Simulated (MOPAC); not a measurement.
# PM6-D3 run of C2H7ClSi2 (SMILES [SiH3]/C=C\[SiH2]Cl)

Aim: the adiabatic ionisation energy of C2H7ClSi2 at PM6-D3, from 2 runs. 

The results are computed with MOPAC 23.2.5.

12 further runs of the same task are left out: 12 set aside as unsound or not needed.

### 1 The structure to begin with

C2H7ClSi2: 12 atoms, total charge 0, spin state singlet. SMILES: `[SiH3]/C=C\[SiH2]Cl`. All atoms were displaced at random from a relaxed shape. The run starts from this shape.

Bond lengths: Si1–C2 1.867 Å, C2–C3 1.350 Å, C3–Si4 1.879 Å, Si4–Cl5 2.053 Å, Si1–H6 1.501 Å, Si1–H7 1.486 Å, Si1–H8 1.483 Å, C2–H9 1.078 Å, C3–H10 1.090 Å, Si4–H11 1.482 Å, Si4–H12 1.511 Å. Some angles: Si1–C2–C3 125.4°, C2–C3–Si4 126.8°, C3–Si4–Cl5 110.1°, Si1–C2–H9 116.5°, C3–C2–H9 118.1°, C2–Si1–H6 112.5°, C2–Si1–H7 108.7°, C2–Si1–H8 108.7°, C2–C3–H10 118.5°, Si4–C3–H10 114.7°.

### 2 A structure relaxation at PM6-D3

The input, input.mop:

```
PM6-D3 GRADIENTS PRECISE DISP CYCLES=300 GNORM=0.05 AUX(PRECISION=6) T=10M THREADS=1
C2H7ClSi2 charge 0
[SiH3]C=C[SiH2]Cl
Si    -1.521403     0.725947    -0.748874
C     -0.844945    -0.934527    -0.228148
C      0.352191    -1.141118     0.360984
Si     1.630055     0.162832     0.803475
Cl     2.435028     0.968623    -0.905026
H     -0.648732     1.864145    -0.307775
H     -2.893901     0.874578    -0.198391
H     -1.650745     0.744798    -2.225935
H     -1.469822    -1.791310    -0.423809
H      0.634580    -2.161345     0.619147
H      1.056134     1.264455     1.611330
H      2.749466    -0.501632     1.569659
```

Command:

```bash
$ mopac input.mop
```

input.out:

```text
MOPAC v23.2.5
PM6-D3 CALCULATION RESULTS
[...]
 *  GNORM      - EXIT WHEN GRADIENT NORM DROPS BELOW 0.050
[...]
           Empirical Formula: C2 H7 Si2 Cl  =    12 atoms
      MOLECULAR POINT GROUP   :   C1
[...]
 CYCLE:     1 TIME:   0.016 TIME LEFT: 10.00M  GRAD.:    52.602 HEAT: -26.87526
[...]
 CYCLE:    59 TIME:   0.012 TIME LEFT:  9.99M  GRAD.:     0.041 HEAT: -28.52615
[...]
     SCF FIELD WAS ACHIEVED
[...]
                              SUM =        -28.52615 KCAL/MOL = FINAL HEAT OF FORMATION
          TOTAL ENERGY            =       -741.29277 EV
          ELECTRONIC ENERGY       =      -2536.79732 EV
          CORE-CORE REPULSION     =       1795.50455 EV
          COSMO AREA              =        158.59 SQUARE ANGSTROMS
          COSMO VOLUME            =        162.74 CUBIC ANGSTROMS
          GRADIENT NORM           =          0.04097          =       0.01183 PER ATOM
          IONIZATION POTENTIAL    =         10.097858 EV
          HOMO LUMO ENERGIES (EV) =        -10.098 -0.693
          NO. OF FILLED LEVELS    =         15
          MOLECULAR WEIGHT        =        122.7013         POINT GROUP:  C1
[...]
              NET ATOMIC CHARGES AND DIPOLE CONTRIBUTIONS
  ATOM NO.   TYPE          CHARGE      No. of ELECS.   s-Pop       p-Pop       d-Pop
    1         Si           0.229398        3.7706     1.21359     1.99057     0.56644
    2          C          -0.341438        4.3414     1.13948     3.20196
    3          C          -0.359725        4.3597     1.13514     3.22458
    4         Si           0.406152        3.5938     1.17140     1.70174     0.72071
    5         Cl          -0.241776        7.2418     1.99389     5.24576     0.00212
    6          H          -0.000901        1.0009     1.00090
    7          H          -0.007251        1.0073     1.00725
    8          H          -0.004328        1.0043     1.00433
    9          H           0.157020        0.8430     0.84298
   10          H           0.160972        0.8390     0.83903
   11          H           0.001255        0.9987     0.99874
   12          H           0.000622        0.9994     0.99938
 DIPOLE           X         Y         Z       TOTAL
 POINT-CHG.    -0.854     0.061     1.643     1.853
 HYBRID        -0.113    -1.294    -0.541     1.407
 SUM           -0.967    -1.233     1.101     1.916
[...]
 * JOB ENDED NORMALLY *
[...]
```

Run time: 0.64 s. Hardware: 1 thread of Arm Neoverse N1, shared host.

The path in brief:

```
step  energy from the first frame kept (eV)  largest force (eV/Å)
   0                                 0.0000                1.4283
   3                                -0.0515                0.4876
   6                                -0.0586                0.1256
   9                                -0.0611                0.1120
  12                                -0.0633                0.0592
  15                                -0.0648                0.0382
  18                                -0.0665                0.0464
  21                                -0.0672                0.0327
  24                                -0.0686                0.0577
  27                                -0.0692                0.0297
  30                                -0.0699                0.0193
  33                                -0.0703                0.0202
  36                                -0.0709                0.0284
  39                                -0.0713                0.0177
  42                                -0.0715                0.0105
  45                                -0.0716                0.0075
  48                                -0.0716                0.0024
  51                                -0.0716                0.0018
  54                                -0.0716                0.0018
  57                                -0.0716                0.0013
  58                                -0.0716                0.0008
```

After the run. Bond lengths: Si1–C2 1.868 Å, C2–C3 1.334 Å, C3–Si4 1.847 Å, Si4–Cl5 2.071 Å, Si1–H6 1.483 Å, Si1–H7 1.483 Å, Si1–H8 1.483 Å, C2–H9 1.108 Å, C3–H10 1.109 Å, Si4–H11 1.467 Å, Si4–H12 1.467 Å. Some angles: Si1–C2–C3 128.6°, C2–C3–Si4 128.3°, C3–Si4–Cl5 111.9°, Si1–C2–H9 112.4°, C3–C2–H9 119.0°, C2–Si1–H6 112.8°, C2–Si1–H7 107.7°, C2–Si1–H8 108.0°, C2–C3–H10 119.2°, Si4–C3–H10 112.4°.

### 3 The doublet cation: a structure relaxation at PM6-D3

The input, c2h7clsi2.mop:

```
DOUBLET UHF CYCLES=300 CHARGE=1 GNORM=0.05 DISP PM6-D3 AUX(PRECISION=6) THREADS=1
C2H7ClSi2 optimise

Si    -1.498088 1     0.721314 1    -0.843037 1
C     -0.835053 1    -0.891328 1    -0.173394 1
C      0.335948 1    -1.127638 1     0.420463 1
Si     1.683344 1     0.072246 1     0.814637 1
Cl     2.334115 1     1.086060 1    -0.870392 1
H     -0.598819 1     1.869409 1    -0.574221 1
H     -2.814792 1     0.967187 1    -0.205582 1
H     -1.694764 1     0.565174 1    -2.304692 1
H     -1.542571 1    -1.731398 1    -0.317637 1
H      0.576724 1    -2.158437 1     0.751405 1
H      1.228541 1     1.060172 1     1.798396 1
H      2.838714 1    -0.667941 1     1.334952 1
```

Command:

```bash
$ mopac c2h7clsi2.mop
```

c2h7clsi2.out:

```text
MOPAC v23.2.5
PM6-D3 CALCULATION RESULTS
[...]
 *  GNORM      - EXIT WHEN GRADIENT NORM DROPS BELOW 0.050
[...]
           Empirical Formula: C2 H7 Si2 Cl  =    12 atoms
      MOLECULAR POINT GROUP   :   C1
[...]
 CYCLE:     1 TIME:   0.043 TIME LEFT:  2.00D  GRAD.:   187.193 HEAT:  192.1965
[...]
 CYCLE:   118 TIME:   0.008 TIME LEFT:  2.00D  GRAD.:     0.045 HEAT:  170.5520
[...]
     SCF FIELD WAS ACHIEVED
[...]
     *    WARNING - An energy term is incorrect or missing!
     *    FINAL HEAT OF FORMATION     =    170.55204 KCAL/MOL
     *    SUM OF CONTRIBUTIONS TO HoF =    170.53620 KCAL/MOL
     *                     DIFFERENCE =      0.01584 KCAL/MOL
          TOTAL ENERGY            =       -732.65699 EV
          ELECTRONIC ENERGY       =      -2531.31280 EV
          CORE-CORE REPULSION     =       1798.65581 EV
          COSMO AREA              =        160.55 SQUARE ANGSTROMS
          COSMO VOLUME            =        165.57 CUBIC ANGSTROMS
          GRADIENT NORM           =          0.04544          =       0.01312 PER ATOM
          IONIZATION POTENTIAL    =         14.737110 EV
          ALPHA SOMO LUMO (EV)    =        -14.737 -5.964
          BETA  SOMO LUMO (EV)    =        -14.981 -6.871
          NO. OF ALPHA ELECTRONS  =         15
[...]
              NET ATOMIC CHARGES AND DIPOLE CONTRIBUTIONS
  ATOM NO.   TYPE          CHARGE      No. of ELECS.   s-Pop       p-Pop       d-Pop
    1         Si           0.525852        3.4741     1.20429     1.78590     0.48395
    2          C          -0.226223        4.2262     1.20010     3.02612
    3          C          -0.238376        4.2384     1.19801     3.04037
    4         Si           0.635563        3.3644     1.15205     1.55707     0.65532
    5         Cl          -0.158678        7.1587     1.99441     5.16180     0.00247
    6          H          -0.019408        1.0194     1.01941
    7          H          -0.006501        1.0065     1.00650
    8          H          -0.002522        1.0025     1.00252
    9          H           0.244541        0.7555     0.75546
   10          H           0.246183        0.7538     0.75382
   11          H           0.000200        0.9998     0.99980
   12          H          -0.000632        1.0006     1.00063
 DIPOLE           X         Y         Z       TOTAL
 POINT-CHG.    -3.273    -2.430     2.532     4.799
 HYBRID        -0.398    -0.964    -0.302     1.086
 SUM           -3.671    -3.394     2.231     5.475
[...]
                    (S**2)  =    0.766483
[...]
 * JOB ENDED NORMALLY *
[...]
```

Run time: 1.9 s. Hardware: 1 thread of Arm Neoverse N1, shared host.

The path in brief:

```
step  energy from the first frame kept (eV)  largest force (eV/Å)
   0                                 0.0000                5.0392
   5                                -0.4697                0.8980
  10                                -0.6440                0.5137
  15                                -0.8208                1.0628
  20                                -0.8772                0.2722
  25                                -0.9125                0.1824
  30                                -0.9211                0.1382
  35                                -0.9260                0.0626
  40                                -0.9274                0.0266
  45                                -0.9287                0.0506
  50                                -0.9297                0.0194
  55                                -0.9305                0.0198
  60                                -0.9312                0.0214
  65                                -0.9325                0.0919
  70                                -0.9339                0.1104
  75                                -0.9352                0.0468
  80                                -0.9358                0.0215
  85                                -0.9359                0.0127
  90                                -0.9363                0.0445
  95                                -0.9381                0.0464
 100                                -0.9385                0.0120
 105                                -0.9385                0.0062
 110                                -0.9386                0.0041
 115                                -0.9386                0.0015
 117                                -0.9386                0.0010
```

After the run. Bond lengths: Si1–C2 1.953 Å, C2–C3 1.326 Å, C3–Si4 1.930 Å, Si4–Cl5 2.034 Å, Si1–H6 1.475 Å, Si1–H7 1.476 Å, Si1–H8 1.478 Å, C2–H9 1.114 Å, C3–H10 1.118 Å, Si4–H11 1.460 Å, Si4–H12 1.460 Å. Some angles: Si1–C2–C3 125.5°, C2–C3–Si4 127.9°, C3–Si4–Cl5 108.9°, Si1–C2–H9 108.5°, C3–C2–H9 126.0°, C2–Si1–H6 106.6°, C2–Si1–H7 102.3°, C2–Si1–H8 101.3°, C2–C3–H10 125.3°, Si4–C3–H10 106.7°.

### 4 Outcome

Level: PM6-D3.

| quantity | value |
| --- | --- |
| run 1, PM6-D3: total energy at the end | -27.24201 Eh |
| run 1, PM6-D3: dipole moment | 1.92 D |
| run 1, PM6-D3: HOMO energy | -10.10 eV |
| run 1, PM6-D3: LUMO energy | -0.69 eV |
| run 1, PM6-D3: HOMO–LUMO gap | 9.41 eV |
| run 1, PM6-D3: dispersion energy | -13.13 kJ/mol |
| run 1, PM6-D3: heat of formation | -28.5 kcal/mol |
| doublet cation: total energy at the end | -26.92465 Eh |
| doublet cation: HOMO energy (over α and β) | -14.74 eV |
| doublet cation: LUMO energy (over α and β) | -6.87 eV |
| doublet cation: dispersion energy | -13.48 kJ/mol |
| doublet cation: heat of formation | 170.6 kcal/mol |
| doublet cation: ⟨S²⟩ | 0.766 |
| adiabatic ionisation energy (to the doublet cation, no zero-point term) | 8.633 eV |

What this shows: The adiabatic ionisation energy (to the doublet cation, no zero-point term) is 8.63 eV (199 kcal/mol). The optimisation (run 1, PM6-D3) took 58 steps and changed the energy by -0.072 eV. The optimisation (doublet cation) took 117 steps and changed the energy by -0.939 eV.
